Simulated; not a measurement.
# InTe3Mo: one candidate of a structure search

Where does this trial cell of InTe3Mo go when cell and atoms are let free?

Computed with an electronic-structure code (DFT PBE, scalar-relativistic, plane waves, PAW, unless a step's input says otherwise).

1 further run of the same task is left out (it didn't finish). Runs told in other sessions of the task aren't counted.

### 1 The system as given

The structure is tetragonal, space group P4/mmm (No. 123). The conventional cell has a = 6.177 Å, b = 6.177 Å, c = 4.481 Å, α = 90.00°, β = 90.00°, γ = 90.00°. In (site symmetry 4/mmm) is surrounded by 12 Te at 3.82 to 4.37 Å. Around Te (site symmetry mmm) lie 2 Mo at 3.09 Å and 4 In at 3.82 Å. Around Te (site symmetry 4/mmm) lie 2 Mo at 2.24 Å. Mo (site symmetry 4/mmm) is surrounded by 6 Te at 2.24 to 3.09 Å.

As a file:

```cif
data_structure
_symmetry_space_group_name_H-M 'P 1'
_symmetry_Int_Tables_number 1
_cell_length_a 6.1773
_cell_length_b 6.1773
_cell_length_c 4.4814
_cell_angle_alpha 90.000
_cell_angle_beta 90.000
_cell_angle_gamma 90.000
_cell_volume 171.00
loop_
_atom_site_label
_atom_site_type_symbol
_atom_site_fract_x
_atom_site_fract_y
_atom_site_fract_z
_atom_site_occupancy
In1 In 0.00000 0.00000 0.50000 1
Te1 Te 0.00000 0.50000 0.00000 1
Te2 Te 0.50000 0.00000 0.00000 1
Te3 Te 0.50000 0.50000 0.50000 1
Mo1 Mo 0.50000 0.50000 0.00000 1
```

The cell is invented: random cell by space group and Wyckoff sites (P4/mmm, No. 123). Its size is a rough estimate.

### 2 Probe: one point on a coarse mesh

The input, input.yaml:

```yaml
crystal:
  lattice:
    - [6.17726724, 0.0, 0.0]
    - [0.0, 6.17726724, 0.0]
    - [0.0, 0.0, 4.48142069]
  atoms:
    - { symbol: In, position: [0.0, 0.0, 0.5] }
    - { symbol: Te, position: [0.0, 0.5, 0.0] }
    - { symbol: Te, position: [0.5, 0.0, 0.0] }
    - { symbol: Te, position: [0.5, 0.5, 0.5] }
    - { symbol: Mo, position: [0.5, 0.5, 0.0] }
basis:
  ecutwfc: 420
kpoints:
  mp_grid: { grid: [4, 4, 4] }
hamiltonian:
  xc: pbe
scf:
  occupations: { method: gaussian, width: 0.1 }
  lower_state_search: "off"
output:
  forces: true
  stress: true
  eigenvalues: true
```

Launch:

```console
$ dft run input.yaml --threads 1 --pin off --max-ram 2560MiB --backend cpu --events-out ev --progress --plain --runs-dir out
```

Log (excerpt; [...] marks lines left out):

```text
Warning: RAYON_NUM_THREADS=1 ignored (pool sized by the plan → 1); use --threads N
[...]
Pseudopotentials: kind: paw
Pseudopotential: In, paw, valence charge 13, recommended cutoff 420 eV (normal), In.paw
Pseudopotential: Te, paw, valence charge 16, recommended cutoff 420 eV (normal), Te.paw
Pseudopotential: Mo, paw, valence charge 14, recommended cutoff 420 eV (normal), Mo.paw
Functional definition: PBE
[...]
Crystal: 5 atoms, lattice volume = 171.005 Å³
Basis set: ecut = 420 eV, 3371 PW (Γ), exchange–correlation on 90×90×60 points (8 copies of the dense FFT grid, shifted against one another)
Bands: 45, of which v1, the nominal top of the filled ones, is band 38 counted from 1 (37 counted from 0)
[...]
SCF converged after 9 iterations
Free energy (F): -31489.510633 eV
[...]
E sigma→0 (E₀):  -31489.493684 eV
Entropy (-TS):   -0.033897 eV (-6.779 meV/atom)
Fermi energy:    7.803580 eV
[...]
--- Forces (eV/Å), atoms counted from 1 ---
  atom   1  In     0.00000000     0.00000000     0.00000000
  atom   2  Te     0.00000000     0.00000000     0.00000000
  atom   3  Te     0.00000000    -0.00000000    -0.00000000
  atom   4  Te     0.00000000    -0.00000000    -0.00000000
  atom   5  Mo     0.00000000    -0.00000000    -0.00000000
[...]
--- Stress (GPa, compression-positive) ---
       -5.960661       0.000000       0.000000
        0.000000      -5.960661      -0.000000
        0.000000      -0.000000      28.987965
  P = ⅓ Tr σ = 5.6889 GPa (56.889 kbar)
--- Band table (eV; the first three rows and the last of 18) ---
[...]
```

Run time: 7.9 s. Hardware: 1 thread of Arm Neoverse V2, shared host; peak memory 0.46 GiB.

The probe gives pressure 5.7 GPa, largest force 0.00 eV/Å, gap on this mesh none (metal). A cheap, loose relaxation comes first.

(Continued in part 2 of 3.)
